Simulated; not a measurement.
# PBE0/def2-SVP run of C4H9N (cyclobutylamine)

What is the electronic atomisation energy of C4H9N (cyclobutylamine) at PBE0/def2-SVP? 

The results are computed with an electronic-structure code.

34 further runs of the same task are left out: 34 set aside as unsound or not needed. Runs told in other sessions of the task aren't counted.

**1. The system as given**

The species is C4H9N (14 atoms), meant as a singlet with charge 0. As SMILES, `NC1CCC1`. The coordinates come from a PBE0-D4/def2-TZVP relaxation. This is one conformer, not always the lowest.

Bond lengths: N1–C2 1.446 Å, C2–C3 1.537 Å, C3–C4 1.540 Å, C2–C5 1.537 Å, C4–C5 1.540 Å, N1–H6 1.014 Å, N1–H7 1.014 Å, C2–H8 1.101 Å, C3–H9 1.092 Å, C3–H10 1.093 Å, C4–H11 1.092 Å, C4–H12 1.090 Å, C5–H13 1.092 Å, C5–H14 1.093 Å. Some angles: N1–C2–C3 116.8°, N1–C2–C5 116.8°, C3–C2–C5 88.2°, C2–C3–C4 88.2°, C3–C4–C5 88.0°, C2–C5–C4 88.2°, N1–C2–H8 113.8°, C3–C2–H8 109.2°, C5–C2–H8 109.2°, C2–N1–H6 110.4°.

**2. The energy at PBE0/def2-SVP**

input.yaml reads:

```yaml
crystal:
  periodic: [false, false, false]
  atoms:
    - {symbol: N, position_ang: [-1.210760, 0.379800, 1.437880]}
    - {symbol: C, position_ang: [-0.595880, -0.218410, 0.273490]}
    - {symbol: C, position_ang: [0.882920, -0.619240, 0.398220]}
    - {symbol: C, position_ang: [1.095800, -0.094430, -1.034250]}
    - {symbol: C, position_ang: [-0.192190, 0.733180, -0.864300]}
    - {symbol: H, position_ang: [-2.139910, 0.717190, 1.212490]}
    - {symbol: H, position_ang: [-1.323230, -0.310580, 2.171820]}
    - {symbol: H, position_ang: [-1.165090, -1.062820, -0.146330]}
    - {symbol: H, position_ang: [1.120740, -1.662550, 0.613560]}
    - {symbol: H, position_ang: [1.373900, 0.023910, 1.132330]}
    - {symbol: H, position_ang: [0.973650, -0.885210, -1.777340]}
    - {symbol: H, position_ang: [2.020620, 0.442300, -1.246860]}
    - {symbol: H, position_ang: [-0.864700, 0.835020, -1.717980]}
    - {symbol: H, position_ang: [0.024130, 1.721840, -0.452720]}
basis:
  gaussian: {orbitals: def2-SVP}
hamiltonian: {xc: {name: PBE0}}
accuracy: high
output: {orbitals: {seedname: orbitals}}
```

Started as:

```sh
$ dft run input.yaml --threads 1 --pin off --max-ram 3480MiB --events-out events.jsonl --progress --plain --runs-dir runs
```

What it wrote:

```text
Warning: RAYON_NUM_THREADS=1 ignored (pool sized by the plan → 1); use --threads N
Functional definition: PBE0
  name "PBE0"
  parameter a = 0.25
  parameter kappa = 0.804
  parameter beta = 0.06672455060314922
  exchange = (1 - a)*pbe_x(kappa = kappa, mu = beta*pi^2/3) + a*exact_x
  correlation = pbe_c(beta = beta)
2931 factors; integrals over basis functions are off by at most 3.5e-9 eV
mean field evaluation 1: about -5764.3927 eV, gradient 5.9e1 eV
mean field evaluation 2: about -5760.4659 eV, gradient 7.2e1 eV
mean field evaluation 4: about -5772.6929 eV, gradient 1.7e0 eV
mean field evaluation 8: about -5773.0373 eV, gradient 1.8e-1 eV
mean field evaluation 16: about -5773.0374 eV, gradient 5.7e-5 eV
mean field -5773.03740068 eV, -212.1552113699 hartree, gradient 6.7e-8 eV, S^2 0.000000; 0 other end points of the search recorded, 0 dependent functions left out
reference -5773.03740343 eV, -212.1552114706 hartree; 20, 20 occupied and 95, 95 virtual orbitals, 2931 factors
Total energy: -5773.03740343 eV, -212.1552114706 hartree
```

It took 6 s on 1 thread of AMD EPYC 9R45 (Zen 5), shared host; peak memory 0.49 GiB.

**3. The C atom**

run.yaml reads:

```yaml
crystal:
  periodic: [false, false, false]
  atoms:
    - {symbol: C, position_ang: [0.000000, 0.000000, 0.000000]}
basis:
  gaussian: {orbitals: def2-SVP}
magnetization: {spin_polarized: true, initial_magnetization: 2}
hamiltonian: {xc: pbe0}
accuracy: high
```

Run the same way, it converges to -37.76066 Eh (log not shown).

**4. The H atom**

molecule.yaml reads:

```yaml
crystal:
  periodic: [false, false, false]
  atoms:
    - {symbol: H, position_ang: [0.000000, 0.000000, 0.000000]}
basis:
  gaussian:
    orbitals: def2-SVP
magnetization:
  spin_polarized: true
  initial_magnetization: 1
hamiltonian:
  xc: pbe0
accuracy: high
```

Run the same way, it converges to -0.50029 Eh (log not shown).

**5. The N atom, same level**

in.yaml reads:

```yaml
crystal:
  periodic: [false, false, false]
  atoms:
    - {symbol: "N", position_ang: [0.000000, 0.000000, 0.000000]}
basis:
  gaussian:
    orbitals: def2-SVP
magnetization:
  spin_polarized: true
  initial_magnetization: 3
hamiltonian:
  xc: pbe0
accuracy: high
```

Run the same way, it converges to -54.47898 Eh (log not shown).

**6. Results**

At PBE0/def2-SVP:

| quantity | value |
| --- | --- |
| molecule: total energy | -212.15521 Eh |
| molecule: HOMO energy | -6.52 eV |
| molecule: LUMO energy | 1.83 eV |
| molecule: HOMO–LUMO gap | 8.35 eV |
| C atom: total energy | -37.76066 Eh |
| C atom: ⟨S²⟩ | 2.002 |
| H atom: total energy | -0.50029 Eh |
| H atom: ⟨S²⟩ | 0.750 |
| N atom: total energy | -54.47898 Eh |
| N atom: ⟨S²⟩ | 3.753 |
| electronic atomisation energy | 57.986 eV |

Taking the molecule apart into free atoms costs 57.99 eV (5595 kJ/mol), before zero-point energy and without spin-orbit coupling.
